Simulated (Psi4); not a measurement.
# UN12-SX/6-31+G(d,p) (density fitting, Cartesian functions) run of AlClOF (SMILES [O][Al]([F])[Cl]), part 2 of 2

Psi4 1.11. Earlier steps stand in the parts before.

### 3 The quartet, same level

Input file alclfo.xyz:

```xyz
4
AlClFO
O      0.993300     0.591700     1.294800
Al     0.061900    -0.095200     0.016700
F      0.278100    -1.671200    -0.348900
Cl    -1.277700     1.114400    -0.982900
```

Input file calc.py:

```python
import psi4

psi4.set_memory(1600000000)
psi4.set_num_threads(1)
psi4.core.set_output_file('run.log', False)

with open('alclfo.xyz') as f:
    atoms = ''.join(f.readlines()[2:])
mol = psi4.geometry('0 4\n' + atoms + 'symmetry c1')

psi4.set_options({
    'basis': '6-31+G**',
    'reference': 'uks',
    'scf_type': 'mem_df',
})

energy_value, wavefunction = psi4.energy("n12-sx", molecule=mol, return_wfn=True)
psi4.oeprop(wavefunction, "NO_OCCUPATIONS", "MBIS_CHARGES")
print(f'n12-sx energy: {energy_value:.10f} Eh')
```

The run is started by

```
$ python calc.py
```

run.log:

```text
=> Loading Basis Set <=

    Name: 6-31+G**
    Role: ORBITAL
    Keyword: BASIS

         ---------------------------------------------------------
                                   SCF
                              UKS Reference
                        1 Threads,   1525 MiB Core
         ---------------------------------------------------------

  ==> Geometry <==

    Molecular point group: c1
    Full point group: C1

    Geometry (in Angstrom), charge = 0, multiplicity = 4:

       Center              X                  Y                   Z               Mass
    ------------   -----------------  -----------------  -----------------  -----------------
         O            1.218568266009     0.446103068316     1.499440623178    15.994914619570
         AL           0.287168266009    -0.240796931684     0.221340623178    26.981538530000
         F            0.503368266009    -1.816796931684    -0.144259376822    18.998403162730
         CL          -1.052431733991     0.968803068316    -0.778259376822    34.968852682000

  Running in c1 symmetry.

  Rotational constants: A =      0.23347  B =      0.10775  C =      0.07372 [cm^-1]
  Rotational constants: A =   6999.17390  B =   3230.22767  C =   2210.19041 [MHz]
  Nuclear repulsion =  186.705653566765818

  Charge       = 0
  Multiplicity = 4
  Electrons    = 47
  Nalpha       = 25
  Nbeta        = 22

  ==> Algorithm <==

  SCF Algorithm Type is MEM_DF.
  DIIS enabled.
  MOM disabled.
  Fractional occupation disabled.
  Guess Type is SAD.
  Energy threshold   = 1.00e-06
  Density threshold  = 1.00e-06
  Integral threshold = 1.00e-12

  ==> Primary Basis <==

  Basis Set: 6-31+G**
    Blend: 6-31+G**
    Number of shells: 36
    Number of basis functions: 84
    Number of Cartesian functions: 84
    Spherical Harmonics?: false
    Max angular momentum: 2

  ==> DFT Potential <==

   => LibXC <=

    Version 7.1.2

   => Composite Functional: N12-SX <=

   N12-SX Hybrid nonseparable GGA Exchange-Correlation Functional

    Deriv               =              1
    GGA                 =           TRUE
    Meta                =          FALSE

    Exchange Hybrid     =           TRUE
    MP2 Hybrid          =          FALSE

   => Exchange Functionals <=

    1.0000   XC_HYB_GGA_X_N12_SX [omega = 0.1100]

   => Exact (HF) Exchange <=

    -0.2500            HF,LR [omega = 0.1100]
    0.2500               HF

   => Correlation Functionals <=

    1.0000   XC_GGA_C_N12_SX

   => LibXC Density Thresholds  <==

    XC_GGA_C_N12_SX:  1.00E-14
    XC_HYB_GGA_X_N12_SX:  1.00E-14

   => Molecular Quadrature <=

    Radial Scheme          =       TREUTLER
    Pruning Scheme         =           NONE
    Nuclear Scheme         =       TREUTLER

    Blocking Scheme        =         OCTREE
    BS radius alpha        =              1
    Pruning alpha          =              1
    Radial Points          =             75
    Spherical Points       =            302
    Total Points           =          88005
    Total Blocks           =            737
    Max Points             =            252
    Max Functions          =             82
    Weights Tolerance      =       1.00E-15

   => Loading Basis Set <=

    Name: (6-31+G** AUX)
    Role: JKFIT
    Keyword: DF_BASIS_SCF

  ==> Integral Setup <==

  DFHelper Memory: AOs need 0.082 GiB; user supplied 0.941 GiB.
  SCF_SUBTYPE=INCORE selected. In-core MEM_DF algorithm will be used.
  Using in-core AOs.

  ==> MemDFJK: Density-Fitted J/K Matrices <==

    J tasked:                   Yes
    K tasked:                   Yes
    wK tasked:                  Yes
    Omega:                1.100E-01
    Memory [MiB]:               964
    Algorithm:                 Core
    Schwarz Cutoff:           1E-12
    Mask sparsity (%):       1.4456
    Fitting Condition:        1E-10

   => Auxiliary Basis Set <=

  Basis Set: (6-31+G** AUX)
    Blend: HEAVY-AUG-CC-PVDZ-JKFIT
    Number of shells: 136
    Number of basis functions: 502
    Number of Cartesian functions: 502
    Spherical Harmonics?: false
    Max angular momentum: 3

  Cached 100.0% of DFT collocation blocks in 0.176 [GiB].

  Minimum eigenvalue in the overlap matrix is 1.5486307845E-03.
  Reciprocal condition number of the overlap matrix is 1.9399447201E-04.
    Using symmetric orthogonalization.

  ==> Pre-Iterations <==

  SCF Guess: Superposition of Atomic Densities via on-the-fly atomic UHF (no occupation information).

   -------------------------
    Irrep   Nso     Nmo
   -------------------------
     A         84      84
   -------------------------
    Total      84      84
   -------------------------

  ==> Iterations <==

                           Total Energy        Delta E     RMS |[F,P]|

   @DF-UKS iter SAD:  -876.84813650872582   -8.76848e+02   0.00000e+00
   @DF-UKS iter   1:  -876.18121025847290    6.66926e-01   1.56962e-02 ADIIS/DIIS
   @DF-UKS iter   2:  -863.29305230881255    1.28882e+01   4.42331e-02 ADIIS/DIIS
   @DF-UKS iter   3:  -876.32785279452389   -1.30348e+01   1.61559e-02 ADIIS/DIIS
   @DF-UKS iter   4:  -875.97172515439934    3.56128e-01   1.83133e-02 ADIIS/DIIS
   @DF-UKS iter   5:  -877.15656098083014   -1.18484e+00   6.75444e-03 ADIIS/DIIS
   @DF-UKS iter   6:  -876.92001283667003    2.36548e-01   9.02018e-03 ADIIS/DIIS
   @DF-UKS iter   7:  -877.35001334265075   -4.30001e-01   1.97092e-03 ADIIS/DIIS
   @DF-UKS iter   8:  -877.36652610971316   -1.65128e-02   7.12632e-04 ADIIS/DIIS
   @DF-UKS iter   9:  -877.36970448273610   -3.17837e-03   1.43953e-04 ADIIS/DIIS
   @DF-UKS iter  10:  -877.37055180734831   -8.47325e-04   1.75420e-04 ADIIS/DIIS
   @DF-UKS iter  11:  -877.37043267652166    1.19131e-04   4.51444e-04 ADIIS/DIIS
   @DF-UKS iter  12:  -877.37053690924085   -1.04233e-04   4.36467e-04 ADIIS/DIIS
   @DF-UKS iter  13:  -877.37152142218304   -9.84513e-04   6.81755e-05 DIIS
   @DF-UKS iter  14:  -877.37151658202424    4.84016e-06   1.93537e-04 ADIIS/DIIS
   @DF-UKS iter  15:  -877.37173370974176   -2.17128e-04   3.34400e-05 DIIS
   @DF-UKS iter  16:  -877.37174823077714   -1.45210e-05   8.67111e-06 DIIS
   @DF-UKS iter  17:  -877.37174907737119   -8.46594e-07   1.70945e-05 DIIS
   @DF-UKS iter  18:  -877.37175069611283   -1.61874e-06   7.94888e-06 DIIS
   @DF-UKS iter  19:  -877.37175103181880   -3.35706e-07   2.54366e-06 DIIS
   @DF-UKS iter  20:  -877.37175115284981   -1.21031e-07   9.72307e-07 DIIS
  Energy and wave function converged.

  ==> Post-Iterations <==

   Electrons on quadrature grid:
      Nalpha   =   25.0000186883 ; deviation = 1.869e-05
      Nbeta    =   22.0000373805 ; deviation = 3.738e-05
      Ntotal   =   47.0000560688 ; deviation = 5.607e-05

   @Spin Contamination Metric:   1.162976840E-02
   @S^2 Expected:                3.750000000E+00
   @S^2 Observed:                3.761629768E+00
   @S   Expected:                1.500000000E+00
   @S   Observed:                1.500000000E+00

    Orbital Energies [Eh]
    ---------------------

    Alpha Occupied:

       1A   -101.968425     2A    -56.328774     3A    -24.749553
       4A    -19.435985     5A     -9.415992     6A     -7.264944
       7A     -7.259034     8A     -7.255932     9A     -4.147668
      10A     -2.762927    11A     -2.760824    12A     -2.760770
      13A     -1.140568    14A     -1.113140    15A     -0.877992
      16A     -0.550002    17A     -0.540055    18A     -0.524503
      19A     -0.471787    20A     -0.444114    21A     -0.421103
      22A     -0.418572    23A     -0.399790    24A     -0.387509
      25A     -0.117591

    Alpha Virtual:

      26A     -0.066754    27A     -0.003002    28A      0.000826
      29A      0.013558    30A      0.020513    31A      0.052931
      32A      0.057902    33A      0.078114    34A      0.085518
      35A      0.113393    36A      0.121236    37A      0.148390
      38A      0.156369    39A      0.186080    40A      0.223090
      41A      0.268953    42A      0.275997    43A      0.278187
      44A      0.286022    45A      0.300718    46A      0.319785
      47A      0.401353    48A      0.414174    49A      0.454355
      50A      0.484147    51A      0.496025    52A      0.599065
      53A      0.605918    54A      0.662502    55A      0.668970
      56A      0.740334    57A      0.782568    58A      0.792277
      59A      0.820336    60A      0.906975    61A      0.950712
      62A      1.038187    63A      1.092998    64A      1.120351
      65A      1.251690    66A      1.446958    67A      1.527334
      68A      1.594823    69A      1.612333    70A      1.623372
      71A      1.649777    72A      1.756176    73A      1.795869
      74A      1.876754    75A      1.886523    76A      2.018528
      77A      2.026555    78A      2.137216    79A      2.163579
      80A      2.393477    81A      2.683155    82A      3.931188
      83A      4.259888    84A      5.645670

    Beta Occupied:

       1A   -101.962835     2A    -56.326653     3A    -24.745262
       4A    -19.376758     5A     -9.411839     6A     -7.257385
       7A     -7.255988     8A     -7.255426     9A     -4.146141
      10A     -2.762628    11A     -2.760727    12A     -2.760399
      13A     -1.132995    14A     -0.984409    15A     -0.849977
      16A     -0.496458    17A     -0.453975    18A     -0.435504
      19A     -0.415737    20A     -0.405555    21A     -0.377538
      22A     -0.364016

    Beta Virtual:

      23A     -0.320148    24A     -0.286067    25A     -0.059679
      26A     -0.017595    27A      0.011241    28A      0.018497
      29A      0.026262    30A      0.029642    31A      0.073226
      32A      0.077607    33A      0.091444    34A      0.101413
      35A      0.122624    36A      0.145251    37A      0.177693
      38A      0.208858    39A      0.214820    40A      0.246459
      41A      0.284740    42A      0.293890    43A      0.303232
      44A      0.326278    45A      0.331978    46A      0.351385
      47A      0.408644    48A      0.444969    49A      0.466639
      50A      0.495165    51A      0.533727    52A      0.606772
      53A      0.624224    54A      0.673439    55A      0.686641
      56A      0.766933    57A      0.805710    58A      0.819203
      59A      0.839776    60A      0.922706    61A      0.976659
      62A      1.120519    63A      1.131689    64A      1.163607
      65A      1.266871    66A      1.471556    67A      1.540994
      68A      1.619242    69A      1.633279    70A      1.721410
      71A      1.727648    72A      1.808793    73A      1.827665
      74A      1.885500    75A      1.906957    76A      2.029207
      77A      2.033481    78A      2.147000    79A      2.178552
      80A      2.436418    81A      2.689135    82A      4.002234
      83A      4.274573    84A      5.649756

    Final Occupation by Irrep:
              A
    DOCC [    22 ]
    SOCC [     3 ]
    NA   [    25 ]
    NB   [    22 ]

  @DF-UKS Final Energy:  -877.37175115284981

   => Energetics <=

    Nuclear Repulsion Energy =            186.7056535667658181
    One-Electron Energy =               -1586.2060130510760700
    Two-Electron Energy =                 572.6129335464353289
    DFT Exchange-Correlation Energy =     -50.4843252149749873
    Empirical Dispersion Energy =           0.0000000000000000
    VV10 Nonlocal Energy =                  0.0000000000000000
    Total Energy =                       -877.3717511528498108

  UHF NO Occupations:
  HONO-2 :   23  A 1.0000000
  HONO-1 :   24  A 1.0000000
  HONO-0 :   25  A 1.0000000
  LUNO+0 :   26  A 0.0041297
  LUNO+1 :   27  A 0.0008486
  LUNO+2 :   28  A 0.0004109
  LUNO+3 :   29  A 0.0001334

Computation Completed

Properties will be evaluated at   0.000000,   0.000000,   0.000000 [a0]

Properties computed using the SCF density matrix

 Multipole Moments:

 ------------------------------------------------------------------------------------
     Multipole            Electronic (a.u.)      Nuclear  (a.u.)        Total (a.u.)
 ------------------------------------------------------------------------------------

 L = 1.  Multiply by 2.5417464519 to convert [e a0] to [Debye]
 Dipole X            :         -0.2023573            0.2281060            0.0257488
 Dipole Y            :         -0.3033092            1.0524720            0.7491629
 Dipole Z            :         -0.3363854            0.6504613            0.3140759
 Magnitude           :                                                    0.8127433

 ------------------------------------------------------------------------------------

	total time  =         12 seconds =       0.20 minutes

Properties will be evaluated at   0.000000,   0.000000,   0.000000 [a0]
OEProp: No title given, name of density matrix used for the following properties is 'SCF alpha density'
  ==> Computing MBIS Charges <==

  Electron Count from Grid (Expected Number): 47.00005 (47.00000)
  Difference:  0.00005

  MBIS Charges: (a.u.)
   Center  Symbol  Z      Pop.       Charge
      1       O    8    8.040212   -0.040212
      2      AL   13   12.302530    0.697470
      3       F    9    9.460964   -0.460964
      4      CL   17   17.196339   -0.196339

  MBIS Dipoles: [e a0]
   Center  Symbol  Z        X           Y           Z
      1       O    8    0.044485   -0.005543    0.046413
      2      AL   13   -0.011221   -0.139118   -0.065243
      3       F    9    0.009967   -0.128544   -0.038181
      4      CL   17   -0.255386    0.150745   -0.221036

  MBIS Quadrupoles: [e a0^2]
   Center  Symbol  Z      XX        XY        XZ        YY        YZ        ZZ
      1       O    8   -3.6225   -0.0484   -0.2400   -3.6937   -0.1575   -3.7413
      2      AL   13   -9.3088   -0.1558    0.5952   -9.0072    0.1742   -9.1932
      3       F    9   -3.8097   -0.0089    0.0286   -3.8135    0.0000   -3.8079
      4      CL   17   -9.8795    0.2607   -0.0303   -9.5219    0.3754   -9.6502

  MBIS Octupoles: [e a0^3]
   Center  Symbol  Z      XXX       XXY       XXZ       XYY       XYZ       XZZ       YYY       YYZ       YZZ       ZZZ
      1       O    8    0.1098   -0.0269   -0.0124    0.0245   -0.0140   -0.0190   -0.1199    0.0001   -0.0600    0.0591
      2      AL   13   -1.1264   -1.4465   -0.2078   -0.3246   -0.5006    0.0719   -1.0109   -0.0917   -1.0064   -2.5250
      3       F    9   -0.0041   -0.0690   -0.0353   -0.0203    0.0201    0.0084   -0.1522   -0.0075   -0.0632   -0.0830
      4      CL   17   -1.2618    0.0939   -0.2590   -0.3153   -0.0524   -0.2938    0.3328   -0.3734    0.1819   -1.1760

  MBIS Radial Moments:
   Center  Symbol  Z      [a0^2]      [a0^3]      [a0^4]
      1       O    8   11.057526   20.663068   46.940835
      2      AL   13   27.509233   106.078528   532.953103
      3       F    9   11.431149   19.689802   40.848805
      4      CL   17   29.051541   71.091798   215.964393

  MBIS Valence Widths: [a0]
   Center  Symbol  Z     Width
      1       O    8    0.379676
      2      AL   13    0.868166
      3       F    9    0.348951
      4      CL   17    0.527200

  MBIS Valence Charges: (a.u.)
   Center  Symbol  Z     Charge
      1       O    8   -6.434714
      2      AL   13   -2.700478
      3       F    9   -7.853116
      4      CL   17   -8.591630
  Natural Orbital Occupations:

  Alpha Occupations:
  HONO-2 :   23  A    1.000
  HONO-1 :   24  A    1.000
  HONO-0 :   25  A    1.000
  LUNO+0 :   26  A    0.000
  LUNO+1 :   27  A    0.000
  LUNO+2 :   28  A    0.000
  LUNO+3 :   29  A    0.000

  Beta Occupations:
  HONO-2 :   20  A    1.000
  HONO-1 :   21  A    1.000
  HONO-0 :   22  A    1.000
  LUNO+0 :   23  A    0.000
  LUNO+1 :   24  A    0.000
  LUNO+2 :   25  A    0.000
  LUNO+3 :   26  A    0.000

  Total Occupations:
  HONO-2 :   20  A    2.000
  HONO-1 :   21  A    2.000
  HONO-0 :   22  A    2.000
  LUNO+0 :   23  A    1.000
  LUNO+1 :   24  A    1.000
  LUNO+2 :   25  A    1.000
  LUNO+3 :   26  A    0.000
```

Standard output:

```text
n12-sx energy: -877.3717511528 Eh
```

Wall time 18 s (1 thread of Intel Xeon Platinum 8259CL at 2.50GHz (Skylake/Cascade Lake), shared host); peak memory 0.47 GiB.

Atomic charges (e):

```
atom    MBIS
  O1  -0.040
 Al2  +0.697
  F3  -0.461
 Cl4  -0.196
```

### 4 Results

The summary covers parts 1 to 2.

At UN12-SX/6-31+G** (density fitting, Cartesian functions):

| quantity | value |
| --- | --- |
| doublet: total energy | -877.61352 Eh |
| doublet: dipole moment | 0.54 D |
| doublet: HOMO energy (highest over α and β) | -9.29 eV |
| doublet: LUMO energy (lowest over α and β) | -5.54 eV |
| doublet: ⟨S²⟩ | 0.753 |
| quartet: total energy | -877.37175 Eh |
| quartet: dipole moment | 2.07 D |
| quartet: HOMO energy (highest over α and β) | -3.20 eV |
| quartet: ⟨S²⟩ | 3.762 |
| vertical energy of the quartet above the doublet | 6.579 eV |

At this shape the quartet lies 6.58 eV (635 kJ/mol) above the doublet.
